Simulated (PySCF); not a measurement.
**C2H8BFS: core binding energies at several levels of theory**

Aim: compute the core binding energies of C2H8BFS (`[BH3-][S@+](C)CF`) at several levels, and see how far they spread and what each costs.

Programs: PySCF 2.14.0, with density-fitted response routines of our own. Each step states its level of theory. These are calculated values for one molecule in the gas phase, unless marked as measured. Atoms are numbered from 0 throughout.

**1. The starting structure**

13 atoms, charge 0, multiplicity 1; geometry from: GFN2-xTB. The atoms were then displaced at random by about 0.01 Å, so the start is not that level's minimum.

Bonds of the start (Å): B0–S1 2.00, S1–C2 1.82, S1–C3 1.80, C3–F4 1.39, B0–H5 1.19, B0–H6 1.16, B0–H7 1.20, C2–H8 1.06, C2–H9 1.10, C2–H10 1.09, C3–H11 1.11, C3–H12 1.07.

**2. Optimising the geometry at PBE0-D3(BJ)/def2-SVP**

The job: settings as JSON, then the geometry in Å.

```
{"job": {"xc": "PBE0", "basis": "def2-SVP", "d3": "d3bj", "grid": 1, "shake": 0.01, "kind": "geom"}, "charge": 0, "multiplicity": 1}
B      1.687540    -0.349190     0.419490
S      0.229260     0.050940    -0.891440
C     -0.592950     1.516870    -0.180360
C     -0.930070    -1.197180    -0.316220
F     -2.180520    -1.022350    -0.906270
H      1.115380    -0.314920     1.467070
H      2.082650    -1.386630     0.079280
H      2.454060     0.563740     0.250930
H     -1.587440     1.589860    -0.537510
H     -0.566920     1.441400     0.921240
H     -0.009060     2.382060    -0.478070
H     -1.083920    -1.121310     0.776320
H     -0.612190    -2.170170    -0.614820
```

The run is started by

```bash
OMP_NUM_THREADS=1 python probes_run.py task.json out
```

The driver reads the jobs from task.json and runs them one after another.

Output:

```text
step   0  E = -603.23034765  max force = 0.042514
step   1  E = -603.23627088  max force = 0.014386
step   2  E = -603.23713364  max force = 0.003456
step   3  E = -603.23733349  max force = 0.001534
step   4  E = -603.23742606  max force = 0.001425
step   5  E = -603.23749625  max force = 0.001487
step   6  E = -603.23754203  max force = 0.000927
step   7  E = -603.23756760  max force = 0.000568
step   8  E = -603.23757492  max force = 0.000509
step   9  E = -603.23757534  max force = 0.000368
optimisation converged
```

It took 42 s on 1 thread of Arm Neoverse V2, shared host; peak memory 0.48 GiB.

Along the way:

```
step  energy from step 0 (eV)  largest force component (eV/Å)
   0                   0.0000                          2.1862
   1                  -0.1612                          0.7398
   2                  -0.1847                          0.1777
   3                  -0.1901                          0.0789
   4                  -0.1926                          0.0733
   5                  -0.1945                          0.0765
   6                  -0.1958                          0.0477
   7                  -0.1965                          0.0292
   8                  -0.1967                          0.0262
   9                  -0.1967                          0.0189
```

Close pairs (by a distance rule), those that changed most:

```
  bond  before (Å)  after (Å)  change (Å)
 B0–H6       1.161      1.220      +0.059
 B0–S1       2.001      1.947      -0.054
 C3–F4       1.394      1.354      -0.040
 C2–H8       1.059      1.098      +0.038
C3–H12       1.066      1.101      +0.035
 B0–H5       1.194      1.223      +0.029
 S1–C2       1.825      1.799      -0.026
 S1–C3       1.798      1.814      +0.016
```

The end geometry stands in the next job.

```
                         at the end point                value
  point group (found at 0.08 Å tolerance)                   C1
rotational constants (GHz, main isotopes)  5.805, 2.768, 2.164
                        dipole moment (D)                 3.24
```

**3. Core-electron binding energies: SCAN, X2C**

The job: settings as JSON, then the geometry in Å.

```
{"job": {"kind": "xps"}, "charge": 0, "multiplicity": 1}
B      1.552771    -0.623938     0.535445
S      0.302102     0.043621    -0.799404
C     -0.306418     1.596636    -0.124719
C     -1.140405    -1.005217    -0.467582
F     -2.210902    -0.604577    -1.193409
H      0.939382    -0.602899     1.592880
H      1.828657    -1.734875     0.112186
H      2.471782     0.172903     0.454347
H     -1.206184     1.899259    -0.675660
H     -0.510921     1.476835     0.948578
H      0.489628     2.338569    -0.268110
H     -1.362454    -0.949903     0.610425
H     -0.835513    -2.027022    -0.741928
```

Method: delta-SCF UKS SCAN, pcX-2 on the ionised atom, pcseg-1 elsewhere, spin-free X2C.

Output:

```text
ground state, core basis on atom 0 (B), 145 functions
  cycle   1  E = -604.78565266  |g| = 5.44e-01
  cycle   2  E = -604.71553780  |g| = 7.89e-01
  cycle   3  E = -604.86022569  |g| = 1.17e-01
  cycle   4  E = -604.86297217  |g| = 3.52e-02
  cycle   5  E = -604.86321578  |g| = 1.25e-02
  cycle   6  E = -604.86324529  |g| = 5.69e-03
  cycle   7  E = -604.86325372  |g| = 1.55e-03
  cycle   8  E = -604.86325736  |g| = 3.70e-04
  E(ground) = -604.88121926 Eh
hole in B 1s of atom 0
  cycle   1  E = -597.30865935  |g| = 1.17e+00
  cycle   2  E = -596.58804757  |g| = 1.54e+00
  cycle   3  E = -597.67349106  |g| = 3.18e-01
  cycle   4  E = -597.71856383  |g| = 1.64e-01
  cycle   5  E = -597.73046616  |g| = 4.02e-02
  cycle   6  E = -597.73093326  |g| = 1.96e-02
  cycle   7  E = -597.73109195  |g| = 6.81e-03
  cycle   8  E = -597.73112625  |g| = 2.25e-03
  cycle   9  E = -597.73113100  |g| = 1.29e-03
  cycle  10  E = -597.73113233  |g| = 6.17e-04
  cycle  11  E = -597.73113336  |g| = 2.36e-04
  E(ion) = -597.75000332 Eh   <S^2> = 0.7763   hole on atom = 1.000   binding energy = 194.050 eV
ground state, core basis on atom 1 (S), 156 functions
  cycle   1  E = -605.02447374  |g| = 4.05e-01
  cycle   2  E = -605.02433894  |g| = 4.53e-02
  cycle   3  E = -605.02372595  |g| = 6.27e-02
  cycle   4  E = -605.02483911  |g| = 5.42e-03
  cycle   5  E = -605.02484308  |g| = 8.91e-04
  cycle   6  E = -605.02484489  |g| = 2.16e-04
  E(ground) = -605.02713195 Eh
hole in S 1s of atom 1
  cycle   1  E = -512.72278158  |g| = 5.08e+00
  cycle   2  E = -512.09625501  |g| = 2.60e+00
  cycle   3  E = -512.60429349  |g| = 1.51e+00
  cycle   4  E = -513.88716737  |g| = 3.53e-01
  cycle   5  E = -513.91192687  |g| = 2.55e-01
  cycle   6  E = -513.93738513  |g| = 4.40e-02
  cycle   7  E = -513.93789904  |g| = 1.93e-02
  cycle   8  E = -513.93807051  |g| = 5.94e-03
  cycle   9  E = -513.93808495  |g| = 2.61e-03
  cycle  10  E = -513.93808867  |g| = 5.92e-04
  cycle  11  E = -513.93808797  |g| = 1.98e-04
  E(ion) = -513.93191136 Eh   <S^2> = 0.7517   hole on atom = 1.000   binding energy = 2478.827 eV
hole in S 2p of atom 1
  cycle   1  E = -598.28357695  |g| = 1.54e+00
  cycle   2  E = -597.53551244  |g| = 1.74e+00
  cycle   3  E = -598.58487815  |g| = 5.01e-01
  cycle   4  E = -598.71433683  |g| = 1.89e-01
  cycle   5  E = -598.72096322  |g| = 1.22e-01
  cycle   6  E = -598.72660779  |g| = 1.88e-02
  cycle   7  E = -598.72673070  |g| = 9.97e-03
  cycle   8  E = -598.72678446  |g| = 1.97e-03
  cycle   9  E = -598.72678577  |g| = 1.19e-03
  cycle  10  E = -598.72678757  |g| = 3.65e-04
  E(ion) = -598.73504997 Eh   <S^2> = 0.7530   hole on atom = 1.001   binding energy = 171.216 eV
  2p3/2 = 170.978 eV   2p1/2 = 172.227 eV
ground state, core basis on atom 2 (C), 145 functions
  cycle   1  E = -604.87135518  |g| = 6.49e-02
  cycle   2  E = -604.87099294  |g| = 4.97e-02
  cycle   3  E = -604.87147766  |g| = 2.50e-02
  cycle   4  E = -604.87164426  |g| = 2.93e-03
  cycle   5  E = -604.87164627  |g| = 6.06e-04
  cycle   6  E = -604.87164490  |g| = 1.32e-04
  E(ground) = -604.88787383 Eh
hole in C 1s of atom 2
  cycle   1  E = -593.56806468  |g| = 1.50e+00
  cycle   2  E = -592.17034503  |g| = 2.12e+00
  cycle   3  E = -593.99150209  |g| = 4.86e-01
  cycle   4  E = -594.08728427  |g| = 2.76e-01
  cycle   5  E = -594.13630421  |g| = 7.55e-02
  cycle   6  E = -594.13899177  |g| = 2.06e-02
  cycle   7  E = -594.13924039  |g| = 8.36e-03
  cycle   8  E = -594.13927819  |g| = 4.30e-03
  cycle   9  E = -594.13928698  |g| = 1.58e-03
  cycle  10  E = -594.13928830  |g| = 9.14e-04
  cycle  11  E = -594.13928915  |g| = 3.28e-04
  E(ion) = -594.15623023 Eh   <S^2> = 0.7741   hole on atom = 1.000   binding energy = 292.023 eV
ground state, core basis on atom 3 (C), 145 functions
  cycle   1  E = -604.87593944  |g| = 5.90e-02
  cycle   2  E = -604.87589943  |g| = 2.60e-02
  cycle   3  E = -604.87589556  |g| = 2.73e-02
  cycle   4  E = -604.87603123  |g| = 2.85e-03
  cycle   5  E = -604.87603271  |g| = 8.91e-04
  cycle   6  E = -604.87603203  |g| = 1.61e-04
  E(ground) = -604.89237427 Eh
hole in C 1s of atom 3
  cycle   1  E = -593.49522606  |g| = 1.50e+00
  cycle   2  E = -589.01523584  |g| = 2.95e+00
  cycle   3  E = -593.58823601  |g| = 9.51e-01
  cycle   4  E = -593.97481651  |g| = 4.95e-01
  cycle   5  E = -594.04511865  |g| = 1.98e-01
  cycle   6  E = -594.06005600  |g| = 6.61e-02
  cycle   7  E = -594.06239981  |g| = 1.21e-02
  cycle   8  E = -594.06247567  |g| = 7.06e-03
  cycle   9  E = -594.06251017  |g| = 2.06e-03
  cycle  10  E = -594.06251380  |g| = 1.05e-03
  cycle  11  E = -594.06251517  |g| = 6.99e-04
  cycle  12  E = -594.06251457  |g| = 2.35e-04
  E(ion) = -594.08045841 Eh   <S^2> = 0.7774   hole on atom = 1.000   binding energy = 294.207 eV
ground state, core basis on atom 4 (F), 145 functions
  cycle   1  E = -604.91699069  |g| = 1.17e-01
  cycle   2  E = -604.91663309  |g| = 6.08e-02
  cycle   3  E = -604.91660144  |g| = 6.35e-02
  cycle   4  E = -604.91718278  |g| = 3.33e-03
  cycle   5  E = -604.91718598  |g| = 6.31e-04
  cycle   6  E = -604.91718571  |g| = 1.64e-04
  E(ground) = -604.93571373 Eh
hole in F 1s of atom 4
  cycle   1  E = -578.53233623  |g| = 2.58e+00
  cycle   2  E = -576.80419673  |g| = 2.61e+00
  cycle   3  E = -578.65689586  |g| = 1.09e+00
  cycle   4  E = -579.37149542  |g| = 3.44e-01
  cycle   5  E = -579.42019071  |g| = 1.00e-01
  cycle   6  E = -579.42441584  |g| = 3.95e-02
  cycle   7  E = -579.42542308  |g| = 5.60e-03
  cycle   8  E = -579.42543858  |g| = 1.79e-03
  cycle   9  E = -579.42544042  |g| = 5.65e-04
  cycle  10  E = -579.42544034  |g| = 3.27e-04
  E(ion) = -579.45046586 Eh   <S^2> = 0.7574   hole on atom = 1.000   binding energy = 693.489 eV
```

Wall time 37 s (1 thread of Arm Neoverse V2, shared host); peak memory 0.52 GiB.

The holes in one table. −ε is the ground-state orbital energy:

```
     hole  stands for                environment  ΔSCF (eV; 2p as the shell's mean)  −ε (eV)   ⟨S²⟩
B1s on B0          B0     boron bonded to S, 3 H                             194.05    178.6  0.776
S1s on S1          S1    sulfur bonded to 2 C, B                            2478.83   2416.7  0.752
S2p on S1          S1    sulfur bonded to 2 C, B                             171.39    159.8  0.753
C1s on C2          C2  methyl carbon bonded to S                             292.02    275.2  0.774
C1s on C3          C3  sp3 CH2 bonded to F and S                             294.21    277.3  0.777
F1s on F4          F4  fluorine on an sp3 carbon                             693.49    667.6  0.757
```

With the spin-orbit splitting: S1 2p3/2 170.98, 2p1/2 172.23 eV. The table gives each 2p level as the mean over the whole 2p shell (two parts 2p3/2, one part 2p1/2), which differs a little from the single hole in the log.

**4. Core-electron binding energies: B3LYP, X2C**

Same as in step 3 but for these lines:

```diff
@@ -1,2 +1,2 @@
-{"job": {"kind": "xps"}, "charge": 0, "multiplicity": 1}
+{"job": {"kind": "xps", "xc": "B3LYP"}, "charge": 0, "multiplicity": 1}
 B      1.552771    -0.623938     0.535445
```

Method: delta-SCF UKS B3LYP, pcX-2 on the ionised atom, pcseg-1 elsewhere, spin-free X2C.

Output:

```text
ground state, core basis on atom 0 (B), 145 functions
  cycle   1  E = -604.88609915  |g| = 5.23e-01
  cycle   2  E = -604.84469969  |g| = 7.15e-01
  cycle   3  E = -604.95346676  |g| = 8.01e-02
  cycle   4  E = -604.95474978  |g| = 3.01e-02
  cycle   5  E = -604.95498216  |g| = 5.76e-03
  cycle   6  E = -604.95499046  |g| = 1.68e-03
  cycle   7  E = -604.95499090  |g| = 4.27e-04
  E(ground) = -604.95516702 Eh
hole in B 1s of atom 0
  cycle   1  E = -597.38395188  |g| = 1.17e+00
  cycle   2  E = -596.88477682  |g| = 1.41e+00
  cycle   3  E = -597.77491220  |g| = 2.67e-01
  cycle   4  E = -597.80936022  |g| = 1.04e-01
  cycle   5  E = -597.81467384  |g| = 2.28e-02
  cycle   6  E = -597.81486457  |g| = 9.79e-03
  cycle   7  E = -597.81490541  |g| = 2.02e-03
  cycle   8  E = -597.81491000  |g| = 9.21e-04
  cycle   9  E = -597.81491103  |g| = 4.26e-04
  E(ion) = -597.81502125 Eh   <S^2> = 0.7609   hole on atom = 1.000   binding energy = 194.293 eV
ground state, core basis on atom 1 (S), 156 functions
  cycle   1  E = -605.10124176  |g| = 2.23e-01
  cycle   2  E = -605.10132759  |g| = 4.27e-02
  cycle   3  E = -605.10134430  |g| = 3.16e-02
  cycle   4  E = -605.10152342  |g| = 7.49e-03
  cycle   5  E = -605.10153511  |g| = 1.65e-03
  cycle   6  E = -605.10153514  |g| = 1.69e-04
  E(ground) = -605.10184765 Eh
hole in S 1s of atom 1
  cycle   1  E = -512.87917929  |g| = 5.14e+00
  cycle   2  E = -512.81098160  |g| = 2.40e+00
  cycle   3  E = -513.43823969  |g| = 1.13e+00
  cycle   4  E = -514.04087533  |g| = 3.16e-01
  cycle   5  E = -514.07523118  |g| = 1.59e-01
  cycle   6  E = -514.08404313  |g| = 2.13e-02
  cycle   7  E = -514.08417554  |g| = 1.16e-02
  cycle   8  E = -514.08423905  |g| = 1.46e-03
  cycle   9  E = -514.08424074  |g| = 5.09e-04
  cycle  10  E = -514.08423918  |g| = 1.21e-04
  E(ion) = -514.08453706 Eh   <S^2> = 0.7517   hole on atom = 1.000   binding energy = 2476.707 eV
hole in S 2p of atom 1
  cycle   1  E = -598.38705557  |g| = 1.53e+00
  cycle   2  E = -598.05787616  |g| = 1.48e+00
  cycle   3  E = -598.75697403  |g| = 3.41e-01
  cycle   4  E = -598.81317925  |g| = 1.32e-01
  cycle   5  E = -598.81748107  |g| = 6.64e-02
  cycle   6  E = -598.81916870  |g| = 6.38e-03
  cycle   7  E = -598.81918898  |g| = 1.71e-03
  cycle   8  E = -598.81919024  |g| = 4.57e-04
  E(ion) = -598.81946393 Eh   <S^2> = 0.7519   hole on atom = 1.001   binding energy = 170.952 eV
  2p3/2 = 170.651 eV   2p1/2 = 171.880 eV
ground state, core basis on atom 2 (C), 145 functions
  cycle   1  E = -604.96154947  |g| = 4.22e-02
  cycle   2  E = -604.96152589  |g| = 1.68e-02
  cycle   3  E = -604.96153126  |g| = 1.63e-02
  cycle   4  E = -604.96159603  |g| = 1.31e-03
  cycle   5  E = -604.96159595  |g| = 3.08e-04
  E(ground) = -604.96162131 Eh
hole in C 1s of atom 2
  cycle   1  E = -593.66320455  |g| = 1.51e+00
  cycle   2  E = -592.75590616  |g| = 1.94e+00
  cycle   3  E = -594.15765493  |g| = 3.51e-01
  cycle   4  E = -594.21036302  |g| = 1.54e-01
  cycle   5  E = -594.22567099  |g| = 3.72e-02
  cycle   6  E = -594.22638904  |g| = 8.44e-03
  cycle   7  E = -594.22642742  |g| = 2.98e-03
  cycle   8  E = -594.22643364  |g| = 1.44e-03
  cycle   9  E = -594.22643409  |g| = 5.45e-04
  cycle  10  E = -594.22643471  |g| = 3.04e-04
  E(ion) = -594.22654701 Eh   <S^2> = 0.7621   hole on atom = 1.000   binding energy = 292.116 eV
ground state, core basis on atom 3 (C), 145 functions
  cycle   1  E = -604.96518147  |g| = 4.83e-02
  cycle   2  E = -604.96501176  |g| = 4.09e-02
  cycle   3  E = -604.96527800  |g| = 1.76e-02
  cycle   4  E = -604.96533772  |g| = 1.96e-03
  cycle   5  E = -604.96533690  |g| = 4.34e-04
  E(ground) = -604.96564268 Eh
hole in C 1s of atom 3
  cycle   1  E = -593.59007633  |g| = 1.51e+00
  cycle   2  E = -589.80915156  |g| = 2.83e+00
  cycle   3  E = -593.79900452  |g| = 8.32e-01
  cycle   4  E = -594.08874731  |g| = 4.17e-01
  cycle   5  E = -594.14393514  |g| = 1.32e-01
  cycle   6  E = -594.15008050  |g| = 3.83e-02
  cycle   7  E = -594.15086585  |g| = 5.89e-03
  cycle   8  E = -594.15089096  |g| = 2.81e-03
  cycle   9  E = -594.15089662  |g| = 9.58e-04
  cycle  10  E = -594.15089874  |g| = 3.85e-04
  E(ion) = -594.15114811 Eh   <S^2> = 0.7636   hole on atom = 1.000   binding energy = 294.277 eV
ground state, core basis on atom 4 (F), 145 functions
  cycle   1  E = -605.01232059  |g| = 8.38e-02
  cycle   2  E = -605.01207741  |g| = 5.43e-02
  cycle   3  E = -605.01228461  |g| = 3.85e-02
  cycle   4  E = -605.01249126  |g| = 7.79e-04
  cycle   5  E = -605.01249101  |g| = 3.13e-04
  E(ground) = -605.01284767 Eh
hole in F 1s of atom 4
  cycle   1  E = -578.63792633  |g| = 2.60e+00
  cycle   2  E = -577.32636813  |g| = 2.57e+00
  cycle   3  E = -579.03485066  |g| = 9.00e-01
  cycle   4  E = -579.48115329  |g| = 3.44e-01
  cycle   5  E = -579.53603088  |g| = 7.31e-02
  cycle   6  E = -579.53804364  |g| = 2.90e-02
  cycle   7  E = -579.53857351  |g| = 3.40e-03
  cycle   8  E = -579.53858060  |g| = 1.39e-03
  cycle   9  E = -579.53858091  |g| = 4.95e-04
  E(ion) = -579.53887545 Eh   <S^2> = 0.7550   hole on atom = 1.000   binding energy = 693.182 eV
```

Wall time 39 s (1 thread of Arm Neoverse V2, shared host); peak memory 0.62 GiB.

The holes in one table. −ε is the ground-state orbital energy:

```
     hole  stands for                environment  ΔSCF (eV; 2p as the shell's mean)  −ε (eV)   ⟨S²⟩
B1s on B0          B0     boron bonded to S, 3 H                             194.29    182.3  0.761
S1s on S1          S1    sulfur bonded to 2 C, B                            2476.71   2426.9  0.752
S2p on S1          S1    sulfur bonded to 2 C, B                             171.06    162.1  0.752
C1s on C2          C2  methyl carbon bonded to S                             292.12    278.5  0.762
C1s on C3          C3  sp3 CH2 bonded to F and S                             294.28    280.6  0.764
F1s on F4          F4  fluorine on an sp3 carbon                             693.18    673.0  0.755
```

With the spin-orbit splitting: S1 2p3/2 170.65, 2p1/2 171.88 eV. The table gives each 2p level as the mean over the whole 2p shell (two parts 2p3/2, one part 2p1/2), which differs a little from the single hole in the log.

(Part 1 of 4 ends here.)
